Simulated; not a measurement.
**Ge3W2: what a guessed cell relaxes into**

Aim: relax a trial structure of Ge3W2 and see where it ends.

Computed with an electronic-structure code (DFT PBE, scalar-relativistic, plane waves, PAW, unless a step's input says otherwise).

### 1 Starting point

It takes space group Pm-3m (No. 221, cubic). The conventional cell has a = 4.000 Å, b = 4.000 Å, c = 4.000 Å, α = 90.00°, β = 90.00°, γ = 90.00°. Around Ge (site symmetry 4/mmm) lie 2 W at 2.00 Å. Around W (site symmetry m-3m) lie 12 Ge at 2.83 Å. W (site symmetry m-3m) is surrounded by 6 Ge at 2.00 Å.

As a file:

```
Ge W
1.0
     3.99983    0.00000    0.00000
     0.00000    3.99983    0.00000
     0.00000    0.00000    3.99983
Ge W
3 2
Direct
  0.50000 0.00000 0.00000
  0.00000 0.50000 0.00000
  0.00000 0.00000 0.50000
  0.50000 0.50000 0.50000
  0.00000 0.00000 0.00000
```

Recipe of the guess: random cell by space group and Wyckoff sites (Pm-3m, No. 221). The dimensions are guesses.

### 2 Probe: one point on a coarse mesh

input.yaml reads:

```yaml
crystal:
  lattice:
    - [3.99982907, 0.0, 0.0]
    - [0.0, 3.99982907, 0.0]
    - [0.0, 0.0, 3.99982907]
  atoms:
    - { symbol: Ge, position: [0.5, 0.0, 0.0] }
    - { symbol: Ge, position: [0.0, 0.5, 0.0] }
    - { symbol: Ge, position: [0.0, 0.0, 0.5] }
    - { symbol: W, position: [0.5, 0.5, 0.5] }
    - { symbol: W, position: [0.0, 0.0, 0.0] }
basis:
  ecutwfc: 420
kpoints:
  mp_grid: { grid: [4, 4, 4] }
hamiltonian:
  xc: pbe
scf:
  occupations: { method: gaussian, width: 0.1 }
  lower_state_search: "off"
output:
  forces: true
  stress: true
  eigenvalues: true
```

Launch:

```console
> dft run input.yaml --threads 1 --pin off --max-ram 2560MiB --backend cpu --events-out ev --progress --plain --runs-dir out
```

Output, shortened:

```text
Warning: RAYON_NUM_THREADS=1 ignored (pool sized by the plan → 1); use --threads N
[...]
Pseudopotentials: kind: paw
Pseudopotential: Ge, paw, valence charge 14, recommended cutoff 420 eV (normal), Ge.paw
Pseudopotential: W, paw, valence charge 14, recommended cutoff 420 eV (normal), W.paw
Functional definition: PBE
[...]
Crystal: 5 atoms, lattice volume = 63.992 Å³
Basis set: ecut = 420 eV, 1237 PW (Γ), exchange–correlation on 54×54×54 points (8 copies of the dense FFT grid, shifted against one another)
Bands: 42, of which v1, the nominal top of the filled ones, is band 35 counted from 1 (34 counted from 0)
Symmetry: 48 space group operations
Space group: Pm-3m (ITA 221), of the structure as read, at distance tolerance 4.0e-5 Å
k-points: 10 of 64
[...]
SCF iter   1: F=—  HF=-33632.211371 eV  |F-HF|=—  |Δ(HF+E_count)|=         —  Δρ=2.76e-2  dr2=1.24e0  ethr=1.77e-3  ⟨swp⟩=5.9  Hψ=1747  notcnv=0
[...]
SCF iter   8: F=-33632.047387 eV  HF=-33632.047387 eV  |F-HF|=1.67e-10  |Δ(HF+E_count)|=   2.47e-9  Δρ=7.54e-7  dr2=3.10e-10  ethr=2.84e-11  ⟨swp⟩=2.0  Hψ=1310  notcnv=0
[...]
SCF converged after 8 iterations
Free energy (F): -33632.047387 eV
[...]
E sigma→0 (E₀):  -33632.033105 eV
Entropy (-TS):   -0.028564 eV (-5.713 meV/atom)
Fermi energy:    22.810567 eV
[...]
--- Forces (eV/Å), atoms counted from 1 ---
  atom   1  Ge    -0.00000000    -0.00000000    -0.00000000
  atom   2  Ge     0.00000000    -0.00000000     0.00000000
  atom   3  Ge     0.00000000     0.00000000    -0.00000000
  atom   4  W      0.00000000    -0.00000000    -0.00000000
  atom   5  W     -0.00000000    -0.00000000    -0.00000000
[...]
--- Stress (GPa, compression-positive) ---
      154.025051       0.000000       0.000000
        0.000000     154.025051       0.000000
        0.000000       0.000000     154.025051
  P = ⅓ Tr σ = 154.0251 GPa (1540.251 kbar)
--- Band table (eV; the first three rows and the last of 10) ---
[...]
```

Run time: 1.6 s. Hardware: 1 thread of Intel Xeon Platinum 8488C (Sapphire Rapids), shared host; peak memory 0.39 GiB.

The probe gives pressure 154.0 GPa, largest force 0.00 eV/Å, gap on this mesh none (metal). A cheap, loose relaxation comes first.

### 3 A loose first relaxation

input.yaml, as its differences from that of step 2:

```diff
@@ -24 +24,6 @@
   eigenvalues: true
+relax:
+  adjacent_minimum: "off"
+  f_tol: 0.04
+  max_steps: 70
+  cell: { stress_tol: 0.4 }
```

Launch:

```console
> dft run input.yaml --threads 1 --pin off --max-ram 2560MiB --backend cpu --events-out ev --progress --plain --runs-dir out
```

Output:

```text
Warning: RAYON_NUM_THREADS=1 ignored (pool sized by the plan → 1); use --threads N
Engine: dft, x86_64-unknown-linux-gnu
[... 4 set-up lines as earlier in the session ...]
  parameter kappa = 0.804
  parameter beta = 0.06672455060314922
  exchange = pbe_x(kappa = kappa, mu = beta*pi^2/3)
  correlation = pbe_c(beta = beta)
Crystal: 5 atoms, lattice volume = 63.992 Å³
Basis set: ecut = 420 eV, 1237 PW (Γ), exchange–correlation on 54×54×54 points (8 copies of the dense FFT grid, shifted against one another)
Bands: 42, of which v1, the nominal top of the filled ones, is band 35 counted from 1 (34 counted from 0)
[... 2 set-up lines as earlier in the session ...]
k-points: 10 of 64
Non-local potential: Ge, projectors of the file, l = 0: 2, l = 1: 2, l = 2: 3, l = 3: 1
Non-local potential: W, projectors of the file, l = 0: 3, l = 1: 2, l = 2: 2, l = 3: 1
PAW form: soft (Blöchl's): semilocal exchange-correlation on the pseudo side does not see the compensation charge
PAW one-centre angular grid: Ge, 590 points (default); XC on 64 Gauss nodes
PAW one-centre angular grid: W, 590 points (default); XC on 64 Gauss nodes
Initial density: superposition of atomic densities (neutral atoms: chi_scale 0, normalization atom), corrected by the library's trained network
Initial wavefunctions: pseudopotential atomic-orbital guess
Functional: x = pbe(κ = 0.804, μ = 0.2195149727645171), c = pbe(β = 0.06672455060314922)
SCF iter   1: F=—  HF=-33632.211371 eV  |F-HF|=—  |Δ(HF+E_count)|=         —  Δρ=2.76e-2  dr2=1.24e0  ethr=1.77e-3  ⟨swp⟩=5.9  Hψ=1747  notcnv=0
preconditioner: auto → Resta (q_TF=auto, 2.769 Å⁻¹)  ε∞=4.0  [insulator: Δε(μ)=0.155 eV  Ē_g=19.566 eV  σ=0.100 eV  W_gap=0.53  n_scr=26 (ndim 8)  ℏωp=34.1 eV  f_vac=0.000  D(μ)=4.92/eV (n_scr^D=56)  ε∞_Penn≈4.0]
SCF iter   2: F=—  HF=-33632.082573 eV  |F-HF|=—  |Δ(HF+E_count)|=   1.29e-1  Δρ=1.35e-2  dr2=2.90e-1  ethr=1.77e-3  ⟨swp⟩=2.0  Hψ=531  notcnv=0  defer=3
SCF iter   3: F=—  HF=-33632.047663 eV  |F-HF|=—  |Δ(HF+E_count)|=   3.49e-2  Δρ=1.91e-3  dr2=2.12e-3  ethr=4.14e-4  ⟨swp⟩=2.0  Hψ=503  notcnv=0  defer=10
SCF iter   4: F=—  HF=-33632.047509 eV  |F-HF|=—  |Δ(HF+E_count)|=   1.54e-4  Δρ=8.36e-4  dr2=7.03e-4  ethr=3.03e-6  ⟨swp⟩=2.0  Hψ=733  notcnv=0  defer=11
SCF iter   5: F=—  HF=-33632.047269 eV  |F-HF|=—  |Δ(HF+E_count)|=   2.40e-4  Δρ=3.30e-4  dr2=1.66e-4  ethr=1.00e-6  ⟨swp⟩=2.0  Hψ=601  notcnv=0  defer=11
SCF iter   6: F=—  HF=-33632.047251 eV  |F-HF|=—  |Δ(HF+E_count)|=   1.73e-5  Δρ=4.15e-5  dr2=5.52e-7  ethr=2.37e-7  ⟨swp⟩=1.9  Hψ=441  notcnv=0  defer=11
SCF iter   7: F=—  HF=-33632.047387 eV  |F-HF|=—  |Δ(HF+E_count)|=   1.36e-4  Δρ=6.61e-6  dr2=1.99e-8  ethr=1.43e-10  ⟨swp⟩=9.5  Hψ=2016  notcnv=0
SCF iter   8: F=-33632.047387 eV  HF=-33632.047387 eV  |F-HF|=1.67e-10  |Δ(HF+E_count)|=   2.47e-9  Δρ=7.54e-7  dr2=3.10e-10  ethr=2.84e-11  ⟨swp⟩=2.0  Hψ=1310  notcnv=0
SCF 1 converged in 8 iterations: F = -33632.047387 eV  dr2 = 3.10e-10
relax step   1: F+E_penalty+E_count = -33632.04738715 eV  Δ(F+E_penalty+E_count) = +0.000e0 eV  max|allowed force component| = 1.872e-29 eV/Å  Δτ_max = 0.0000 Å  P = +154.025 GPa  Ω = 63.992 Å³  (8 SCF iters, dr2 threshold 1.00e-7 eV, accepted)
Crystal: 5 atoms, lattice volume = 73.814 Å³
Basis set: ecut = 420 eV, 1419 PW (Γ), exchange–correlation on 54×54×54 points (8 copies of the dense FFT grid, shifted against one another)
Initial density: handed on by an earlier stage of this run
Initial wavefunctions: those handed on with the density
iter 1 solved again at ethr=1.90e-3 eV; its pass at ethr=3.10e-3 eV (dr2=1.33e0 eV) is discarded
SCF iter   1: F=—  HF=-33639.382016 eV  |F-HF|=—  |Δ(HF+E_count)|=         —  Δρ=2.60e-2  dr2=1.33e0  ethr=1.90e-3  ⟨swp⟩=1.0  Hψ=1951  notcnv=0
preconditioner: auto → Resta (q_TF=auto, 2.704 Å⁻¹)  ε∞=3.9  [insulator: Δε(μ)=0.169 eV  Ē_g=18.744 eV  σ=0.100 eV  W_gap=0.77  n_scr=26 (ndim 8)  ℏωp=31.8 eV  f_vac=0.000  D(μ)=2.50/eV (n_scr^D=18)  ε∞_Penn≈3.9]
SCF iter   2: F=—  HF=-33639.202027 eV  |F-HF|=—  |Δ(HF+E_count)|=   1.80e-1  Δρ=1.12e-2  dr2=2.15e-1  ethr=1.89e-3  ⟨swp⟩=2.0  Hψ=511  notcnv=0
preconditioner: auto → Kerker (q_TF=auto, 2.704 Å⁻¹)  [metal: Δε(μ)=0.027 eV  Ē_g=18.694 eV  σ=0.100 eV  W_gap=0.15  n_scr=26 (ndim 8)  ℏωp=31.8 eV  f_vac=0.000  D(μ)=4.07/eV (n_scr^D=32)]
SCF iter   3: F=—  HF=-33639.166742 eV  |F-HF|=—  |Δ(HF+E_count)|=   3.53e-2  Δρ=2.12e-3  dr2=3.64e-3  ethr=3.07e-4  ⟨swp⟩=2.0  Hψ=616  notcnv=0  defer=2
SCF iter   4: F=—  HF=-33639.166629 eV  |F-HF|=—  |Δ(HF+E_count)|=   1.13e-4  Δρ=6.41e-4  dr2=4.92e-4  ethr=5.20e-6  ⟨swp⟩=2.2  Hψ=768  notcnv=0  defer=2
SCF iter   5: F=—  HF=-33639.166546 eV  |F-HF|=—  |Δ(HF+E_count)|=   8.30e-5  Δρ=2.45e-4  dr2=5.36e-5  ethr=7.03e-7  ⟨swp⟩=2.0  Hψ=667  notcnv=0  defer=2
SCF iter   6: F=—  HF=-33639.166537 eV  |F-HF|=—  |Δ(HF+E_count)|=   8.90e-6  Δρ=1.11e-4  dr2=2.04e-5  ethr=7.65e-8  ⟨swp⟩=2.0  Hψ=723  notcnv=0  defer=2
SCF iter   7: F=—  HF=-33639.166535 eV  |F-HF|=—  |Δ(HF+E_count)|=   1.77e-6  Δρ=2.48e-5  dr2=7.33e-7  ethr=2.91e-8  ⟨swp⟩=1.6  Hψ=438  notcnv=0  defer=2
SCF iter   8: F=-33639.166535 eV  HF=-33639.166535 eV  |F-HF|=2.77e-9  |Δ(HF+E_count)|=   1.17e-8  Δρ=3.86e-6  dr2=1.27e-8  ethr=7.14e-10  ⟨swp⟩=6.7  Hψ=1440  notcnv=0
SCF 2 converged in 8 iterations: F = -33639.166535 eV  dr2 = 1.27e-8
relax step   2: F+E_penalty+E_count = -33639.16653531 eV  Δ(F+E_penalty+E_count) = -7.119e0 eV  max|allowed force component| = 4.358e-30 eV/Å  Δτ_max = 0.0000 Å  P = +84.816 GPa  Ω = 73.814 Å³  energy of the carried Pulay correction = -6.228e-3 eV  (8 SCF iters, dr2 threshold 5.00e-7 eV, accepted)
Crystal: 5 atoms, lattice volume = 84.594 Å³
Basis set: ecut = 420 eV, 1647 PW (Γ), exchange–correlation on 54×54×54 points (8 copies of the dense FFT grid, shifted against one another)
iter 1 solved again at ethr=1.98e-3 eV; its pass at ethr=3.10e-3 eV (dr2=1.39e0 eV) is discarded
SCF iter   1: F=—  HF=-33643.461913 eV  |F-HF|=—  |Δ(HF+E_count)|=         —  Δρ=2.27e-2  dr2=1.39e0  ethr=1.98e-3  ⟨swp⟩=1.0  Hψ=1933  notcnv=0
preconditioner: auto → Kerker (q_TF=auto, 2.644 Å⁻¹)  [metal: Δε(μ)=0.023 eV  Ē_g=17.925 eV  σ=0.100 eV  W_gap=0.13  n_scr=26 (ndim 8)  ℏωp=29.7 eV  f_vac=0.000  D(μ)=6.79/eV (n_scr^D=80)]
SCF iter   2: F=—  HF=-33643.334605 eV  |F-HF|=—  |Δ(HF+E_count)|=   1.27e-1  Δρ=1.22e-2  dr2=3.94e-1  ethr=1.98e-3  ⟨swp⟩=1.9  Hψ=445  notcnv=0
SCF iter   3: F=—  HF=-33643.281150 eV  |F-HF|=—  |Δ(HF+E_count)|=   5.35e-2  Δρ=1.67e-3  dr2=2.42e-3  ethr=5.63e-4  ⟨swp⟩=2.0  Hψ=603  notcnv=0  defer=2
SCF iter   4: F=—  HF=-33643.281304 eV  |F-HF|=—  |Δ(HF+E_count)|=   1.54e-4  Δρ=6.98e-4  dr2=2.74e-4  ethr=3.45e-6  ⟨swp⟩=2.0  Hψ=746  notcnv=0  defer=2
SCF iter   5: F=—  HF=-33643.281085 eV  |F-HF|=—  |Δ(HF+E_count)|=   2.19e-4  Δρ=2.62e-4  dr2=5.72e-5  ethr=3.92e-7  ⟨swp⟩=2.0  Hψ=678  notcnv=0  defer=2
SCF iter   6: F=—  HF=-33643.281076 eV  |F-HF|=—  |Δ(HF+E_count)|=   9.47e-6  Δρ=9.04e-5  dr2=8.26e-6  ethr=8.17e-8  ⟨swp⟩=2.0  Hψ=679  notcnv=0  defer=2
SCF iter   7: F=-33643.281077 eV  HF=-33643.281077 eV  |F-HF|=5.23e-8  |Δ(HF+E_count)|=   1.50e-6  Δρ=1.79e-5  dr2=3.28e-7  ethr=7.14e-10  ⟨swp⟩=6.5  Hψ=1871  notcnv=0
SCF 3 converged in 7 iterations: F = -33643.281077 eV  dr2 = 3.28e-7
relax step   3: F+E_penalty+E_count = -33643.28107696 eV  Δ(F+E_penalty+E_count) = -4.115e0 eV  max|allowed force component| = 4.944e-30 eV/Å  Δτ_max = 0.0000 Å  P = +41.617 GPa  Ω = 84.594 Å³  energy of the carried Pulay correction = -1.212e-2 eV  (7 SCF iters, dr2 threshold 5.00e-7 eV, accepted)
[... 12 lines left out ...]
relax step   4: F+E_penalty+E_count = -33645.22720282 eV  Δ(F+E_penalty+E_count) = -1.946e0 eV  max|allowed force component| = 5.469e-30 eV/Å  Δτ_max = 0.0000 Å  P = +13.748 GPa  Ω = 96.375 Å³  energy of the carried Pulay correction = -1.768e-2 eV  (7 SCF iters, dr2 threshold 5.00e-7 eV, accepted)
[... 12 lines left out ...]
relax step   5: F+E_penalty+E_count = -33645.55148638 eV  Δ(F+E_penalty+E_count) = -3.243e-1 eV  max|allowed force component| = 2.695e-29 eV/Å  Δτ_max = 0.0000 Å  P = -2.455 GPa  Ω = 106.118 Å³  energy of the carried Pulay correction = -2.171e-2 eV  (7 SCF iters, dr2 threshold 5.00e-7 eV, accepted)
[... 11 lines left out ...]
relax step   6: F+E_penalty+E_count = -33645.56430059 eV  Δ(F+E_penalty+E_count) = -1.281e-2 eV  max|allowed force component| = 4.260e-30 eV/Å  Δτ_max = 0.0000 Å  P = +0.026 GPa  Ω = 104.518 Å³  energy of the carried Pulay correction = -2.108e-2 eV  (6 SCF iters, dr2 threshold 5.00e-7 eV, accepted)
[... 13 lines left out ...]
relax step   7: F+E_penalty+E_count = -33645.96677106 eV  Δ(F+E_penalty+E_count) = -4.025e-1 eV  max|allowed force component| = 7.810e-30 eV/Å  Δτ_max = 0.0000 Å  P = +6.265 GPa  Ω = 104.518 Å³  stress off target by 6.26e0 GPa  SCF on the basis re-selected at this cell (its energy is not comparable with the rows above)  (8 SCF iters)
[... 13 lines left out ...]
relax step   8: F+E_penalty+E_count = -33646.07128310 eV  Δ(F+E_penalty+E_count) = -1.045e-1 eV  max|allowed force component| = 3.144e-29 eV/Å  Δτ_max = 0.0000 Å  P = +2.245 GPa  Ω = 108.550 Å³  energy of the carried Pulay correction = -1.116e-3 eV  (7 SCF iters, dr2 threshold 5.00e-7 eV, accepted)
[... 11 lines left out ...]
relax step   9: F+E_penalty+E_count = -33646.08824404 eV  Δ(F+E_penalty+E_count) = -1.696e-2 eV  max|allowed force component| = 5.903e-30 eV/Å  Δτ_max = 0.0000 Å  P = +0.171 GPa  Ω = 110.950 Å³  energy of the carried Pulay correction = -1.968e-3 eV  (6 SCF iters, dr2 threshold 5.00e-7 eV, accepted)
Basis set: ecut = 420 eV, 2109 PW (Γ), exchange–correlation on 72×72×72 points (8 copies of the dense FFT grid, shifted against one another)
iter 1 solved again at ethr=3.09e-7 eV; its pass at ethr=3.10e-3 eV (dr2=2.17e-4 eV) is discarded
SCF iter   1: F=—  HF=-33646.076934 eV  |F-HF|=—  |Δ(HF+E_count)|=         —  Δρ=1.38e-3  dr2=5.11e-5  ethr=3.09e-7  ⟨swp⟩=2.2  Hψ=2495  notcnv=0
preconditioner: auto → Kerker (q_TF=auto, 2.527 Å⁻¹)  [metal: Δε(μ)=0.036 eV  Ē_g=16.886 eV  σ=0.100 eV  W_gap=0.20  n_scr=26 (ndim 8)  ℏωp=25.9 eV  f_vac=0.000  D(μ)=12.68/eV (n_scr^D=178)]
SCF iter   2: F=—  HF=-33646.086505 eV  |F-HF|=—  |Δ(HF+E_count)|=   9.57e-3  Δρ=7.00e-4  dr2=1.24e-5  ethr=7.29e-8  ⟨swp⟩=2.0  Hψ=539  notcnv=0
SCF iter   3: F=—  HF=-33646.089657 eV  |F-HF|=—  |Δ(HF+E_count)|=   3.15e-3  Δρ=6.45e-5  dr2=3.45e-7  ethr=1.77e-8  ⟨swp⟩=2.0  Hψ=531  notcnv=0
SCF iter   4: F=—  HF=-33646.089679 eV  |F-HF|=—  |Δ(HF+E_count)|=   2.13e-5  Δρ=8.16e-6  dr2=9.06e-8  ethr=4.93e-10  ⟨swp⟩=2.0  Hψ=629  notcnv=0
SCF iter   5: F=—  HF=-33646.089679 eV  |F-HF|=—  |Δ(HF+E_count)|=   1.58e-8  Δρ=4.16e-6  dr2=3.22e-8  ethr=1.29e-10  ⟨swp⟩=2.0  Hψ=579  notcnv=0
SCF iter   6: F=-33646.089679 eV  HF=-33646.089679 eV  |F-HF|=3.64e-10  |Δ(HF+E_count)|=   6.74e-9  Δρ=1.30e-6  dr2=2.83e-9  ethr=4.57e-12  ⟨swp⟩=3.1  Hψ=1377  notcnv=0
SCF 10 converged in 6 iterations: F = -33646.089679 eV  dr2 = 2.83e-9
relax step  10: F+E_penalty+E_count = -33646.08967882 eV  Δ(F+E_penalty+E_count) = -1.435e-3 eV  max|allowed force component| = 7.534e-30 eV/Å  Δτ_max = 0.0000 Å  P = +0.147 GPa  Ω = 110.950 Å³  stress off target by 1.47e-1 GPa  SCF on the basis re-selected at this cell (its energy is not comparable with the rows above)  (6 SCF iters)
basis re-selected at this cell: Δ(F+E_penalty+E_count) = -1.435e-3 eV, ΔP = -0.024 GPa vs the last step (what re-selecting the basis moved, of the pressure what is left beyond the Pulay correction that the steps carried, after the strain that the cell walked since its last selection, with what the two solves' SCF thresholds leave and, on support functions, any second-order correction that the steps lacked; it is no measure of the basis error at this ecutwfc). The dense FFT grid was sized anew with the basis: this SCF ran on 36×36×36 points, the steps before it on 32×32×32, so part of this shift can come from that change (see relax.cell in the input reference). This SCF's stress stands 1.47e-1 GPa from its target on what of the cell is left free (relax.cell.stress_tol is 4.00e-1 GPa) and its largest allowed force component is 7.53e-30 eV/Å (relax.f_tol is 4.00e-2 eV/Å): within both
SCF converged after 6 iterations
Free energy (F): -33646.089679 eV
Harris-Foulkes:  -33646.089679 eV  (|F-HF|=3.64e-10)
Internal energy: -33646.026287 eV  (E = F + TS)
E sigma→0 (E₀):  -33646.057983 eV
Entropy (-TS):   -0.063391 eV (-12.678 meV/atom)
Fermi energy:    11.274241 eV
--- Per-component energies (eV) ---
  E_band       = -797.609387
  E_kinetic    = 1223.230192
  E_local      = -9231.605805  (includes V_loc(G=0)·N_el)
  E_nonlocal   = 1257.929955
  E_hartree    = 3896.006356
  E_xc         = -752.910812
  E_vxc        = -661.003484  (∫ρ·V_xc dr)
  E_paw        = -23179.522954  (= ΣΔE_a)
  E_vpaw       = -1178.176832  (= ΣTr[D̂ρ^β])
  E_aug_tail   = 0.000987  (compensation charges beyond the density's cutoff)
  E_ewald      = -6859.154206
  E_smearing   = -0.063391  (= −TS)
  E_closure    = 0.000000  (closes the sum)
  Σ components = -33646.089679   (vs F -33646.089679, Δ=0.00e0)
--- Forces (eV/Å), atoms counted from 1 ---
  atom   1  Ge    -0.00000000    -0.00000000     0.00000000
  atom   2  Ge     0.00000000    -0.00000000     0.00000000
  atom   3  Ge     0.00000000     0.00000000    -0.00000000
  atom   4  W      0.00000000     0.00000000    -0.00000000
  atom   5  W     -0.00000000     0.00000000    -0.00000000
  max |Σ_I F_I| component: 7.56e-30 eV/Å
--- Stress (GPa, compression-positive) ---
        0.146789       0.000000      -0.000000
        0.000000       0.146789      -0.000000
       -0.000000      -0.000000       0.146789
  P = ⅓ Tr σ = 0.1468 GPa (1.468 kbar)
--- Band table (eV; the first three rows and the last of 10) ---
  k-point 0: bands = ["-63.2943", "-62.4056", "-27.4532", "-27.4532", "-27.4532", "-26.8170", "-26.8170", "-26.8170", "-13.3374", "-13.3374", "-13.3317", "-13.3317", "-13.3317", "-13.3142", "-13.2978", "-13.2951", "-13.2951", "-13.2751", "-13.2751", "-13.2751", "-13.2224", "-13.2224", "-13.2224", "0.1280", "3.2342", "3.2342", "8.4857", "8.4857", "8.4857", "9.9494", "9.9494", "9.9494", "10.5396", "10.6538", "10.6538", "11.5161", "11.5161", "11.5161", "12.6407", "12.6407", "12.6407", "14.2198"]
  k-point 1: bands = ["-63.2943", "-62.4056", "-27.4536", "-27.4531", "-27.4531", "-26.8261", "-26.8173", "-26.8173", "-13.3370", "-13.3343", "-13.3313", "-13.3313", "-13.3313", "-13.3170", "-13.2968", "-13.2951", "-13.2755", "-13.2669", "-13.2664", "-13.2664", "-13.2289", "-13.2289", "-13.2224", "0.4914", "3.0687", "3.3089", "7.5362", "8.4548", "8.4548", "9.3127", "9.3127", "9.8469", "10.1119", "10.5211", "11.1597", "11.2943", "11.8036", "11.8036", "12.9264", "13.4339", "13.6766", "13.6766"]
  k-point 2: bands = ["-63.2943", "-62.4055", "-27.4541", "-27.4531", "-27.4531", "-26.8352", "-26.8175", "-26.8175", "-13.3367", "-13.3310", "-13.3310", "-13.3308", "-13.3295", "-13.3216", "-13.2966", "-13.2950", "-13.2759", "-13.2492", "-13.2492", "-13.2440", "-13.2440", "-13.2378", "-13.2224", "1.0409", "2.6319", "3.3887", "7.3974", "8.6100", "8.6100", "8.6775", "8.6775", "9.1980", "9.2975", "10.3732", "10.9748", "11.3702", "12.0922", "12.0922", "13.8042", "14.1116", "14.2660", "14.3594"]
  k-point 9: bands = ["-63.2943", "-62.4051", "-27.4539", "-27.4539", "-27.4539", "-26.8360", "-26.8360", "-26.8360", "-13.3410", "-13.3310", "-13.3310", "-13.3310", "-13.3261", "-13.3261", "-13.2482", "-13.2482", "-13.2482", "-13.2386", "-13.2386", "-13.2386", "-13.2366", "-13.2366", "-13.2366", "3.3425", "3.3425", "3.3425", "5.4502", "6.8514", "6.8514", "6.8514", "7.9324", "7.9324", "9.8102", "11.3766", "11.3766", "11.5972", "11.5972", "11.5972", "13.2222", "13.2222", "13.2222", "15.4711"]
--- Relaxed structure (8 steps of the walk, 8 accepted, 2 SCFs on fresh bases) ---
  F+E_penalty+E_count = -33646.08967882 eV   max|allowed force component| = 7.534e-30 eV/Å   (the final SCF, on the basis selected at the relaxed cell)
  cell:  # Å, volume = 110.9505 Å³
    - [4.8051805329855455, -1.0030885127018635e-36, 4.4938365369035494e-33]
    - [-3.082490999532278e-33, 4.8051805329855455, 5.135813185032629e-34]
    - [3.980255218400287e-33, 5.135813185032629e-34, 4.8051805329855455]
  atoms:
    - { symbol: Ge, position: [0.5, -7.021919652315176e-37, -6.018788274087041e-37] }
    - { symbol: Ge, position: [-1.3793056460123529e-36, 0.5, 4.012525516142772e-37] }
    - { symbol: Ge, position: [-2.884002714500757e-36, 1.1786793703067473e-36, 0.5] }
    - { symbol: W, position: [0.5, 0.5, 0.5] }
    - { symbol: W, position: [-7.523485342656883e-36, 4.263308361019237e-37, 4.012525516411907e-37] }
```

Run time: 26 s. Hardware: 1 thread of Intel Xeon Platinum 8488C (Sapphire Rapids), shared host; peak memory 0.46 GiB.

Relaxation path:

```csv
step,E - E(step 1) (eV/cell),largest force component (eV/Å),pressure (GPa),volume (Å³)
1,0.0000,0.0000,154.03,63.99
2,-7.1191,0.0000,84.82,73.81
3,-11.2337,0.0000,41.62,84.59
4,-13.1798,0.0000,13.75,96.37
5,-13.5041,0.0000,-2.45,106.12
6,-13.5169,0.0000,0.03,104.52
7,-13.9194,0.0000,6.26,104.52
8,-14.0239,0.0000,2.24,108.55
9,-14.0409,0.0000,0.17,110.95
10,-14.0423,0.0000,0.15,110.95
```

Step 1 is the start. Steps 7, 10 each repeat the geometry before them on a plane-wave basis chosen anew, so the energy can jump there without any move.

|  | before | after | change |
| --- | --- | --- | --- |
| a (Å) | 4.000 | 4.805 | +20.1 % |
| b (Å) | 4.000 | 4.805 | +20.1 % |
| c (Å) | 4.000 | 4.805 | +20.1 % |
| volume (Å³/atom) | 12.80 | 22.19 | +73.4 % |
| shortest distance (Å) | 2.000 | 2.403 | +20.1 % |
| space group (0.01 Å) | Pm-3m | Pm-3m | same |

Forces and stress were held to the start's 48 operations: a distortion of lower symmetry was not tested.

(Part 1 of 2 ends here.)
